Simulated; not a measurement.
# CaRu7: one candidate of a structure search, part 3 of 3

Where does this trial cell of CaRu7 go when cell and atoms are let free?

DFT PBE, scalar-relativistic, plane waves, PAW. The steps go on from the part before.

## Step 4: Spin check on a coarse mesh

File input.yaml:

```yaml
crystal:
  lattice:
    - [6.739976498, 0.0, 0.0]
    - [-3.369988249, 5.8369908682, 0.0]
    - [0.0, 0.0, 5.559226212]
  atoms:
    - { symbol: Ca, position: [0.0, 0.0, 0.5] }
    - { symbol: Ru, position: [0.7858540441, 0.2141459559, 0.0], spin: 1.0 }
    - { symbol: Ru, position: [0.7858540441, 0.5717080882, 0.0], spin: 1.0 }
    - { symbol: Ru, position: [0.4282919118, 0.2141459559, 0.0], spin: 1.0 }
    - { symbol: Ru, position: [0.2141459559, 0.7858540441, 0.0], spin: 1.0 }
    - { symbol: Ru, position: [0.2141459559, 0.4282919118, 0.0], spin: 1.0 }
    - { symbol: Ru, position: [0.5717080882, 0.7858540441, 0.0], spin: 1.0 }
    - { symbol: Ru, position: [0.0, 0.0, 0.0], spin: 1.0 }
basis:
  ecutwfc: 420
kpoints:
  mp_grid: { grid: [3, 3, 4] }
hamiltonian:
  xc: pbe
scf:
  occupations: { method: gaussian, width: 0.1 }
  lower_state_search: "off"
output:
  forces: true
  stress: true
  eigenvalues: true
  populations: true
magnetization:
  spin_polarized: true
```

Run with:

```
$ dft run input.yaml --threads 1 --pin off --max-ram 2560MiB --backend cpu --events-out ev --progress --plain --runs-dir out
```

What it wrote (excerpt; [...] marks lines left out):

```text
[...]
SCF converged after 26 iterations
Magnetization: -0.0001 μB (61.0000 up, 61.0000 down)
Absolute magnetization: 0.0001 μB (∫|ρ↑−ρ↓|, with the PAW one-centre terms)
Spin contamination: 0.0000 ħ² per cell (⟨S²⟩ above its minimum at these occupations)
[...]
Free energy (F): -42956.302354 eV
[...]
E sigma→0 (E₀):  -42956.276337 eV
Entropy (-TS):   -0.052036 eV (-6.504 meV/atom)
Fermi energy:    9.098047 eV
[...]
  P = ⅓ Tr σ = -0.0009 GPa (-0.009 kbar)
--- Band table (eV; the first three rows and the last of 18) ---
[...]
--- Löwdin populations: 8 sites ---
  site symbol       q [e]    m [muB]
     0     Ca      8.5227     0.0000
     1     Ru     16.0639    -0.0000
     2     Ru     16.0639    -0.0000
     3     Ru     16.0639    -0.0000
     4     Ru     16.0639    -0.0000
     5     Ru     16.0639    -0.0000
     6     Ru     16.0639    -0.0000
     7     Ru     16.3721    -0.0000
  spilling = 0.005915 (of n_electrons = 122.000000)
```

Wall time 48 s (1 thread of Intel Xeon at 2.70GHz, shared host); peak memory 0.66 GiB.

Site by site:

```csv
atom,Löwdin electrons
Ca1,8.52
Ru2,16.06
Ru3,16.06
Ru4,16.06
Ru5,16.06
Ru6,16.06
Ru7,16.06
Ru8,16.37
```

The Löwdin counts miss 0.72 of the 122 electrons, which the atomic orbitals do not span, so they are no charges.

The same cell is solved with trial moments on Ru. The largest site moment that stays is 0.00 μB and the cell's total 0.00 μB. The workflow keeps spin only above 0.25 μB on a site, so the next run goes without spin.

## Step 5: Final relaxation

The end of the coarse run is made exact in the group found at a tolerance of 0.06 Å and reduced to its primitive cell.

File input.yaml:

```yaml
crystal:
  lattice:
    - [6.739976498, 0.0, 0.0]
    - [-3.369988249, 5.8369908682, 0.0]
    - [0.0, 0.0, 5.559226212]
  atoms:
    - { symbol: Ca, position: [0.0, 0.0, 0.5] }
    - { symbol: Ru, position: [0.7858540441, 0.2141459559, 0.0] }
    - { symbol: Ru, position: [0.7858540441, 0.5717080882, 0.0] }
    - { symbol: Ru, position: [0.4282919118, 0.2141459559, 0.0] }
    - { symbol: Ru, position: [0.2141459559, 0.7858540441, 0.0] }
    - { symbol: Ru, position: [0.2141459559, 0.4282919118, 0.0] }
    - { symbol: Ru, position: [0.5717080882, 0.7858540441, 0.0] }
    - { symbol: Ru, position: [0.0, 0.0, 0.0] }
basis:
  ecutwfc: 420
kpoints:
  mp_grid: { grid: [6, 6, 8] }
hamiltonian:
  xc: pbe
scf:
  occupations: { method: gaussian, width: 0.1 }
output:
  forces: true
  stress: true
  eigenvalues: true
  write_density: true
  write_potential: true
  elf: true
  volumetric_format: npy
relax:
  adjacent_minimum: "off"
  f_tol: 0.01
  max_steps: 80
  cell: { stress_tol: 0.05 }
```

Run with:

```
$ dft run input.yaml --threads 1 --pin off --max-ram 2560MiB --backend cpu --events-out ev --progress --plain --runs-dir out
```

What it wrote:

```text
Warning: RAYON_NUM_THREADS=1 ignored (pool sized by the plan → 1); use --threads N
[... 9 set-up lines as earlier in the session ...]
Crystal: 8 atoms, lattice volume = 218.707 Å³
Basis set: ecut = 420 eV, 4279 PW (Γ), exchange–correlation on 96×96×80 points (8 copies of the dense FFT grid, shifted against one another)
Bands: 74, of which v1, the nominal top of the filled ones, is band 61 counted from 1 (60 counted from 0)
[... 1 set-up line as earlier in the session ...]
Space group: P6/mmm (ITA 191), of the structure as read, at distance tolerance 6.0e-5 Å
k-points: 35 of 288
[... 8 set-up lines as earlier in the session ...]
SCF iter   1: F=—  HF=-42955.995517 eV  |F-HF|=—  |Δ(HF+E_count)|=         —  Δρ=1.05e-2  dr2=3.44e-1  ethr=1.77e-3  ⟨swp⟩=6.1  Hψ=9644  notcnv=0
preconditioner: auto → LDOS  [metal: Δε(μ)=0.013 eV  Ē_g=5.792 eV  σ=0.100 eV  W_gap=0.07  n_scr=58 (ndim 8)  ℏωp=20.1 eV  f_vac=0.259  D(μ)=17.58/eV (n_scr^D=192)  β→1.0]
SCF iter   2: F=—  HF=-42955.990237 eV  |F-HF|=—  |Δ(HF+E_count)|=   5.28e-3  Δρ=5.03e-3  dr2=4.00e-2  ethr=2.82e-4  ⟨swp⟩=2.4  Hψ=4139  notcnv=0  defer=129
SCF iter   3: F=—  HF=-42955.989324 eV  |F-HF|=—  |Δ(HF+E_count)|=   9.12e-4  Δρ=2.94e-3  dr2=2.17e-2  ethr=3.28e-5  ⟨swp⟩=2.1  Hψ=4307  notcnv=0  defer=129
SCF iter   4: F=—  HF=-42955.985410 eV  |F-HF|=—  |Δ(HF+E_count)|=   3.91e-3  Δρ=7.83e-4  dr2=3.01e-3  ethr=1.78e-5  ⟨swp⟩=2.1  Hψ=3290  notcnv=0  defer=129
SCF iter   5: F=—  HF=-42955.985173 eV  |F-HF|=—  |Δ(HF+E_count)|=   2.38e-4  Δρ=1.67e-4  dr2=5.35e-5  ethr=2.47e-6  ⟨swp⟩=1.8  Hψ=2801  notcnv=0  defer=129
SCF iter   6: F=—  HF=-42955.984907 eV  |F-HF|=—  |Δ(HF+E_count)|=   2.66e-4  Δρ=4.68e-5  dr2=5.49e-6  ethr=4.39e-8  ⟨swp⟩=2.2  Hψ=4575  notcnv=0  defer=125
SCF iter   7: F=—  HF=-42955.984907 eV  |F-HF|=—  |Δ(HF+E_count)|=   2.09e-7  Δρ=1.79e-5  dr2=3.30e-7  ethr=4.50e-9  ⟨swp⟩=2.0  Hψ=4292  notcnv=0  defer=125
SCF iter   8: F=-42955.984907 eV  HF=-42955.984907 eV  |F-HF|=1.40e-8  |Δ(HF+E_count)|=   2.29e-7  Δρ=6.30e-6  dr2=4.55e-8  ethr=8.20e-11  ⟨swp⟩=15.5  Hψ=19872  notcnv=0
SCF 1 converged in 8 iterations: F = -42955.984907 eV  dr2 = 4.55e-8
relax step   1: F+E_penalty+E_count = -42955.98490733 eV  Δ(F+E_penalty+E_count) = +0.000e0 eV  max|allowed force component| = 2.215e-2 eV/Å  Δτ_max = 0.0000 Å  P = +0.731 GPa  Ω = 218.707 Å³  (8 SCF iters, dr2 threshold 1.00e-7 eV, accepted)
Crystal: 8 atoms, lattice volume = 220.971 Å³
Basis set: ecut = 420 eV, 4339 PW (Γ), exchange–correlation on 96×96×80 points (8 copies of the dense FFT grid, shifted against one another)
[... 2 set-up lines as earlier in the session ...]
iter 1 solved again at ethr=8.20e-6 eV; its pass at ethr=3.10e-3 eV (dr2=1.00e-2 eV) is discarded
SCF iter   1: F=—  HF=-42955.988868 eV  |F-HF|=—  |Δ(HF+E_count)|=         —  Δρ=1.24e-3  dr2=1.01e-2  ethr=8.20e-6  ⟨swp⟩=1.6  Hψ=10470  notcnv=0
preconditioner: auto → LDOS  [metal: Δε(μ)=0.016 eV  Ē_g=5.761 eV  σ=0.100 eV  W_gap=0.09  n_scr=58 (ndim 8)  ℏωp=20.0 eV  f_vac=0.255  D(μ)=18.08/eV (n_scr^D=192)  β→1.0]
SCF iter   2: F=—  HF=-42955.987835 eV  |F-HF|=—  |Δ(HF+E_count)|=   1.03e-3  Δρ=5.82e-4  dr2=3.71e-4  ethr=8.20e-6  ⟨swp⟩=2.0  Hψ=3181  notcnv=0
SCF iter   3: F=—  HF=-42955.987579 eV  |F-HF|=—  |Δ(HF+E_count)|=   2.56e-4  Δρ=2.32e-4  dr2=2.84e-4  ethr=3.04e-7  ⟨swp⟩=2.0  Hψ=4730  notcnv=0
SCF iter   4: F=—  HF=-42955.987549 eV  |F-HF|=—  |Δ(HF+E_count)|=   2.94e-5  Δρ=6.43e-5  dr2=9.34e-6  ethr=2.33e-7  ⟨swp⟩=2.3  Hψ=3474  notcnv=0
SCF iter   5: F=-42955.987549 eV  HF=-42955.987549 eV  |F-HF|=4.74e-7  |Δ(HF+E_count)|=   6.76e-8  Δρ=1.97e-5  dr2=7.57e-7  ethr=6.56e-10  ⟨swp⟩=9.9  Hψ=20601  notcnv=0
SCF 2 converged in 5 iterations: F = -42955.987549 eV  dr2 = 7.57e-7
relax step   2: F+E_penalty+E_count = -42955.98754873 eV  Δ(F+E_penalty+E_count) = -2.641e-3 eV  max|allowed force component| = 1.480e-2 eV/Å  Δτ_max = 0.0012 Å  P = -0.263 GPa  Ω = 220.971 Å³  energy of the carried Pulay correction = -5.617e-4 eV  (5 SCF iters, dr2 threshold 8.00e-7 eV, accepted)
Crystal: 8 atoms, lattice volume = 220.571 Å³
iter 1 solved again at ethr=6.55e-8 eV; its pass at ethr=3.10e-3 eV (dr2=7.99e-5 eV) is discarded
SCF iter   1: F=—  HF=-42955.988149 eV  |F-HF|=—  |Δ(HF+E_count)|=         —  Δρ=1.50e-4  dr2=7.37e-5  ethr=6.55e-8  ⟨swp⟩=3.0  Hψ=11526  notcnv=0
preconditioner: auto → LDOS  [metal: Δε(μ)=0.015 eV  Ē_g=5.776 eV  σ=0.100 eV  W_gap=0.09  n_scr=58 (ndim 8)  ℏωp=20.0 eV  f_vac=0.254  D(μ)=17.96/eV (n_scr^D=192)  β→1.0]
SCF iter   2: F=—  HF=-42955.988216 eV  |F-HF|=—  |Δ(HF+E_count)|=   6.72e-5  Δρ=5.91e-5  dr2=4.79e-6  ethr=6.04e-8  ⟨swp⟩=2.0  Hψ=3700  notcnv=0
SCF iter   3: F=—  HF=-42955.988216 eV  |F-HF|=—  |Δ(HF+E_count)|=   4.22e-7  Δρ=2.72e-5  dr2=2.26e-6  ethr=3.26e-10  ⟨swp⟩=12.1  Hψ=21438  notcnv=0
SCF iter   4: F=-42955.988216 eV  HF=-42955.988216 eV  |F-HF|=1.44e-7  |Δ(HF+E_count)|=   2.18e-7  Δρ=7.76e-6  dr2=1.82e-7  ethr=3.26e-10  ⟨swp⟩=8.0  Hψ=18251  notcnv=0
SCF 3 converged in 4 iterations: F = -42955.988216 eV  dr2 = 1.82e-7
relax step   3: F+E_penalty+E_count = -42955.98821591 eV  Δ(F+E_penalty+E_count) = -6.672e-4 eV  max|allowed force component| = 2.565e-3 eV/Å  Δτ_max = 0.0004 Å  P = -0.003 GPa  Ω = 220.571 Å³  energy of the carried Pulay correction = -4.628e-4 eV  (4 SCF iters, dr2 threshold 3.98e-7 eV, accepted)
Initial wavefunctions: pseudopotential atomic-orbital guess (no wavefunctions were taken with the density)
iter 1 solved again at ethr=2.85e-7 eV; its pass at ethr=3.10e-3 eV (dr2=3.47e-4 eV) is discarded
SCF iter   1: F=—  HF=-42955.988886 eV  |F-HF|=—  |Δ(HF+E_count)|=         —  Δρ=2.14e-5  dr2=3.28e-7  ethr=2.85e-7  ⟨swp⟩=4.2  Hψ=17432  notcnv=0
eigensolver tolerance schedule: the retry pair's looser diagonalisation over-reported the residual by 1056.68 of it (diagonalisation noise at 0.11 of the residual, at the tolerance the schedule requests for it); recorded, not acted on — ethr = c·dr2/N_el stays at c = 1.0e-1
preconditioner: auto → LDOS  [metal: Δε(μ)=0.015 eV  Ē_g=5.775 eV  σ=0.100 eV  W_gap=0.09  n_scr=58 (ndim 8)  ℏωp=20.0 eV  f_vac=0.254  D(μ)=17.96/eV (n_scr^D=192)  β→1.0]
SCF iter   2: F=—  HF=-42955.988629 eV  |F-HF|=—  |Δ(HF+E_count)|=   2.57e-4  Δρ=8.64e-6  dr2=1.04e-7  ethr=2.69e-10  ⟨swp⟩=2.9  Hψ=5446  notcnv=0
SCF iter   3: F=—  HF=-42955.988629 eV  |F-HF|=—  |Δ(HF+E_count)|=   4.03e-8  Δρ=2.63e-6  dr2=1.01e-8  ethr=8.54e-11  ⟨swp⟩=2.1  Hψ=4475  notcnv=0
SCF iter   4: F=—  HF=-42955.988629 eV  |F-HF|=—  |Δ(HF+E_count)|=   1.99e-8  Δρ=9.63e-7  dr2=2.23e-9  ethr=8.25e-12  ⟨swp⟩=2.1  Hψ=4488  notcnv=0
SCF iter   5: F=—  HF=-42955.988629 eV  |F-HF|=—  |Δ(HF+E_count)|=  5.75e-10  Δρ=2.43e-7  dr2=1.82e-10  ethr=1.83e-12  ⟨swp⟩=1.5  Hψ=3396  notcnv=0
SCF iter   6: F=-42955.988629 eV  HF=-42955.988629 eV  |F-HF|=2.18e-11  |Δ(HF+E_count)|=  5.82e-11  Δρ=6.32e-8  dr2=5.64e-12  ethr=1.00e-12  ⟨swp⟩=7.8  Hψ=13282  notcnv=0
SCF 4 converged in 6 iterations: F = -42955.988629 eV  dr2 = 5.64e-12
relax step   4: F+E_penalty+E_count = -42955.98862898 eV  Δ(F+E_penalty+E_count) = -4.131e-4 eV  max|allowed force component| = 2.588e-3 eV/Å  Δτ_max = 0.0000 Å  P = -0.005 GPa  Ω = 220.571 Å³  stress off target by 6.72e-3 GPa  SCF on the basis re-selected at this cell (its energy is not comparable with the rows above)  (6 SCF iters)
basis re-selected at this cell: Δ(F+E_penalty+E_count) = -4.131e-4 eV, ΔP = -0.002 GPa vs the last step (what re-selecting the basis moved, of the pressure what is left beyond the Pulay correction that the steps carried, after the strain that the cell walked since its last selection, with what the two solves' SCF thresholds leave and, on support functions, any second-order correction that the steps lacked; it is no measure of the basis error at this ecutwfc). This SCF's stress stands 6.72e-3 GPa from its target on what of the cell is left free (relax.cell.stress_tol is 5.00e-2 GPa) and its largest allowed force component is 2.59e-3 eV/Å (relax.f_tol is 1.00e-2 eV/Å): within both
SCF converged after 6 iterations
Free energy (F): -42955.988629 eV
Harris-Foulkes:  -42955.988629 eV  (|F-HF|=2.18e-11)
Internal energy: -42955.898811 eV  (E = F + TS)
E sigma→0 (E₀):  -42955.943720 eV
Entropy (-TS):   -0.089818 eV (-11.227 meV/atom)
Fermi energy:    8.947735 eV
--- Per-component energies (eV) ---
  E_band       = -2066.334050
  E_kinetic    = 3876.891813
  E_local      = -21842.604436  (includes V_loc(G=0)·N_el)
  E_nonlocal   = 2482.017154
  E_hartree    = 8437.079176
  E_xc         = -1458.813044
  E_vxc        = -1828.551249  (∫ρ·V_xc dr)
  E_paw        = -25090.742243  (= ΣΔE_a)
  E_vpaw       = -1628.244441  (= ΣTr[D̂ρ^β])
  E_aug_tail   = -0.001167  (compensation charges beyond the density's cutoff)
  E_ewald      = -9359.726063
  E_smearing   = -0.089818  (= −TS)
  E_closure    = -0.000000  (closes the sum)
  Σ components = -42955.988629   (vs F -42955.988629, Δ=0.00e0)
--- Forces (eV/Å), atoms counted from 1 ---
  atom   1  Ca    -0.00000000    -0.00000000     0.00000000
  atom   2  Ru     0.00224125    -0.00129398     0.00000000
  atom   3  Ru     0.00000000     0.00258797     0.00000000
  atom   4  Ru    -0.00224125    -0.00129398     0.00000000
  atom   5  Ru    -0.00224125     0.00129398     0.00000000
  atom   6  Ru     0.00000000    -0.00258797     0.00000000
  atom   7  Ru     0.00224125     0.00129398     0.00000000
  atom   8  Ru    -0.00000000     0.00000000     0.00000000
  max |Σ_I F_I| component: 4.62e-17 eV/Å
--- Stress (GPa, compression-positive) ---
       -0.006715       0.000000       0.000000
       -0.000000      -0.006715       0.000000
        0.000000       0.000000      -0.002268
  P = ⅓ Tr σ = -0.0052 GPa (-0.052 kbar)
--- Band table (eV; the first three rows and the last of 35) ---
  k-point 0: bands = ["-63.7924", "-63.6447", "-63.5897", "-63.5897", "-63.5258", "-63.5258", "-63.3894", "-34.6052", "-34.2674", "-34.2393", "-34.2393", "-33.9414", "-33.9414", "-33.7484", "-33.5845", "-33.5034", "-33.5034", "-33.4823", "-33.4823", "-33.4519", "-33.4119", "-33.4119", "-33.3576", "-33.3576", "-33.2721", "-33.0078", "-33.0078", "-32.9653", "-32.0772", "-13.1151", "-13.1151", "-12.9942", "2.7193", "3.6575", "4.5184", "4.5184", "5.1020", "5.2401", "5.2401", "5.2620", "5.4883", "5.4883", "5.8341", "6.2295", "6.2295", "6.2880", "6.5393", "6.5393", "7.1004", "7.4643", "7.5265", "7.6185", "7.6185", "8.1041", "8.1041", "8.1557", "8.3482", "8.3482", "8.3524", "8.3524", "8.7070", "8.7070", "8.7944", "8.7944", "9.7394", "10.1568", "10.2374", "10.2374", "10.2668", "11.3559", "11.3559", "12.1790", "12.5962", "12.5962"]
  k-point 1: bands = ["-63.7924", "-63.6447", "-63.5897", "-63.5897", "-63.5258", "-63.5258", "-63.3894", "-34.6052", "-34.2674", "-34.2393", "-34.2393", "-33.9414", "-33.9414", "-33.7484", "-33.5847", "-33.5034", "-33.5034", "-33.4823", "-33.4823", "-33.4519", "-33.4119", "-33.4119", "-33.3576", "-33.3576", "-33.2740", "-33.0078", "-33.0078", "-32.9653", "-32.0746", "-13.1152", "-13.1152", "-12.9988", "2.7244", "3.6623", "4.5189", "4.5189", "5.0852", "5.2388", "5.2388", "5.2623", "5.5016", "5.5016", "5.9218", "6.2203", "6.2203", "6.2831", "6.5397", "6.5397", "7.1007", "7.4628", "7.6115", "7.6155", "7.6155", "8.1080", "8.1080", "8.1785", "8.3435", "8.3435", "8.3799", "8.3799", "8.7352", "8.7352", "8.7992", "8.7992", "9.7606", "9.8387", "10.2387", "10.2387", "10.2667", "11.3101", "11.3101", "12.2107", "12.5878", "12.5878"]
  k-point 2: bands = ["-63.7924", "-63.6447", "-63.5897", "-63.5897", "-63.5258", "-63.5258", "-63.3894", "-34.6052", "-34.2673", "-34.2393", "-34.2393", "-33.9414", "-33.9414", "-33.7484", "-33.5850", "-33.5034", "-33.5034", "-33.4823", "-33.4823", "-33.4519", "-33.4119", "-33.4119", "-33.3576", "-33.3576", "-33.2784", "-33.0078", "-33.0078", "-32.9653", "-32.0685", "-13.1155", "-13.1155", "-13.0099", "2.7363", "3.6735", "4.5201", "4.5201", "5.0516", "5.2361", "5.2361", "5.2631", "5.5336", "5.5336", "6.1564", "6.1989", "6.1989", "6.2714", "6.5407", "6.5407", "7.1015", "7.4591", "7.6083", "7.6083", "7.8355", "8.1162", "8.1162", "8.2341", "8.3575", "8.3575", "8.4222", "8.4222", "8.7662", "8.7662", "8.8515", "8.8515", "9.1677", "9.8617", "10.2423", "10.2423", "10.2666", "11.1999", "11.1999", "12.3017", "12.5620", "12.5620"]
  k-point 34: bands = ["-63.7174", "-63.7174", "-63.6505", "-63.5508", "-63.5508", "-63.4920", "-63.3787", "-34.5873", "-34.5873", "-34.2346", "-34.0689", "-34.0689", "-33.6524", "-33.6107", "-33.5730", "-33.5730", "-33.5163", "-33.5163", "-33.4723", "-33.3783", "-33.3783", "-33.3280", "-33.2717", "-33.2693", "-33.2693", "-33.1612", "-33.1612", "-33.1191", "-32.0599", "-13.1159", "-13.1159", "-13.0255", "3.5753", "3.5753", "3.8747", "5.0269", "5.1014", "5.1014", "5.1386", "5.1386", "5.3585", "5.3585", "5.6963", "6.5226", "6.5226", "6.5453", "6.6353", "7.0106", "7.0106", "7.0919", "7.0919", "7.2522", "7.5019", "7.5019", "7.5599", "8.4883", "8.6846", "8.6846", "8.8705", "8.9593", "8.9593", "9.1979", "9.1979", "9.3740", "9.7631", "9.7631", "9.9410", "10.1396", "10.1396", "10.5082", "10.9200", "11.4531", "11.4531", "12.3851"]
--- Relaxed structure (3 steps of the walk, 3 accepted, 1 SCFs on fresh bases) ---
  F+E_penalty+E_count = -42955.98862898 eV   max|allowed force component| = 2.588e-3 eV/Å   (the final SCF, on the basis selected at the relaxed cell)
  cell:  # Å, volume = 220.5706 Å³
    - [6.755692420034173, 0.0, 0.0]
    - [-3.3778462100170863, 5.850601255903566, 0.0]
    - [0.0, 0.0, 5.580553477199759]
  atoms:
    - { symbol: Ca, position: [-3.845164482258002e-21, 6.385045055030602e-21, 0.49999999999999994] }
    - { symbol: Ru, position: [0.7857886948237531, 0.21421130517624684, 0.0] }
    - { symbol: Ru, position: [0.7857886948237531, 0.5715773896475063, 0.0] }
    - { symbol: Ru, position: [0.4284226103524936, 0.21421130517624684, 0.0] }
    - { symbol: Ru, position: [0.21421130517624684, 0.7857886948237532, 0.0] }
    - { symbol: Ru, position: [0.21421130517624684, 0.4284226103524937, 0.0] }
    - { symbol: Ru, position: [0.5715773896475063, 0.7857886948237532, 0.0] }
    - { symbol: Ru, position: [-3.8451644822579646e-21, 6.3850450550306126e-21, 0.0] }
```

Wall time 2.3 min (1 thread of Intel Xeon at 2.70GHz, shared host); peak memory 0.75 GiB.

Relaxation path:

| step | E - E(step 1) (eV/cell) | largest force component (eV/Å) | pressure (GPa) | volume (Å³) |
| --- | --- | --- | --- | --- |
| 1 | 0.0000 | 0.0222 | 0.73 | 218.71 |
| 2 | -0.0026 | 0.0148 | -0.26 | 220.97 |
| 3 | -0.0033 | 0.0026 | 0.00 | 220.57 |
| 4 | -0.0037 | 0.0026 | -0.01 | 220.57 |

Step 1 is the start. Step 4 repeats the geometry before it on a plane-wave basis chosen anew for that cell, so its energy need not be comparable with the rows above.

|  | before | after | change |
| --- | --- | --- | --- |
| a (Å) | 6.740 | 6.756 | +0.2 % |
| b (Å) | 6.740 | 6.756 | +0.2 % |
| c (Å) | 5.559 | 5.581 | +0.4 % |
| volume (Å³/atom) | 27.34 | 27.57 | +0.9 % |
| shortest distance (Å) | 2.410 | 2.414 | +0.2 % |
| space group (0.01 Å) | P6/mmm | P6/mmm | same |

The run keeps the 24 symmetry operations of the start, so it could not have lowered the symmetry.

Density in a lattice plane of the grid's cell (edges 6.76 and 5.58 Å, at 0.000 of the third edge), which holds Ca and Ru.

Values in e/Å³, 10 rows by 12 columns:
```
 5.81  1.97  0.36  0.31  0.34  0.23  0.16  0.23  0.34  0.31  0.36  1.97
 0.58  0.32  0.17  0.14  0.14  0.10  0.08  0.10  0.14  0.14  0.17  0.32
 0.32  0.18  0.08  0.06  0.05  0.03  0.03  0.03  0.05  0.06  0.08  0.18
 3.20  1.17  0.10  0.02  0.02  0.01  0.01  0.01  0.02  0.02  0.10  1.17
 6.92  3.15  0.18  0.02  0.01  0.01  0.01  0.01  0.01  0.02  0.18  3.15
 3.20  1.17  0.10  0.02  0.02  0.01  0.01  0.01  0.02  0.02  0.10  1.17
 0.32  0.18  0.08  0.06  0.05  0.03  0.03  0.03  0.05  0.06  0.08  0.18
 0.58  0.32  0.17  0.14  0.14  0.10  0.08  0.10  0.14  0.14  0.17  0.32
 5.81  1.97  0.36  0.31  0.34  0.23  0.16  0.23  0.34  0.31  0.36  1.97
10.16  5.45  0.58  0.44  0.52  0.32  0.21  0.32  0.52  0.44  0.58  5.45
```
Columns run along the first of these edges and rows up along the second, over one cell in 12 and 10 even steps from the bottom left corner. Atoms in the plane (fractional): Ca at (1.00, 0.50), Ru at (1.00, 0.00).

ELF in the same plane.

Ten even steps from '0' (0.01) to '9' (0.86):
```
676323333333333333332367
764234333333333333343246
543334433332223333443334
333334433322122333443333
221012232211111223221012
986200111100000111100268
999710000000000000001799
899830000000000000003899
999710000000000000001799
986200111100000111100268
221012232211111223221012
333334433322122333443333
543334433332223333443334
764234333333333333343246
676323333333333333332367
157533333333333333333575
```
Columns run along the first of these edges and rows up along the second, over one cell in 24 and 16 even steps from the bottom left corner. Atoms in the plane (fractional): Ca at (1.00, 0.50), Ru at (1.00, 0.00).

Both are smooth fields of the valence electrons: close to the nuclei they are not physical.

## Step 6: Outcome

What follows sums up all 3 parts. Changes of volume or cell count from the first structure of part 1.

```
                              quantity                                                                       value
symmetry at the end (tolerance 0.05 Å)                                                space group P6/mmm (No. 191)
                     conventional cell  a = 6.756 Å, b = 6.756 Å, c = 5.581 Å, α = 90.00°, β = 90.00°, γ = 120.00°
                                volume                                                               27.57 Å³/atom
              energy over the elements                                                               +1.47 eV/atom
                       gap on the mesh                                                                none (metal)
```

In words: The space group P6/mmm (No. 191) is kept, and the volume per atom grows by 58.2 % from the first guess. The formation energy is positive, so the separate elements lie lower. No finished test with a distortion of lower symmetry is shown, so the end may be a saddle point. Where forces pass 15 eV/Å atoms stand far too close, the PAW spheres overlap strongly and those numbers are rough. Other magnetic orders were not searched.
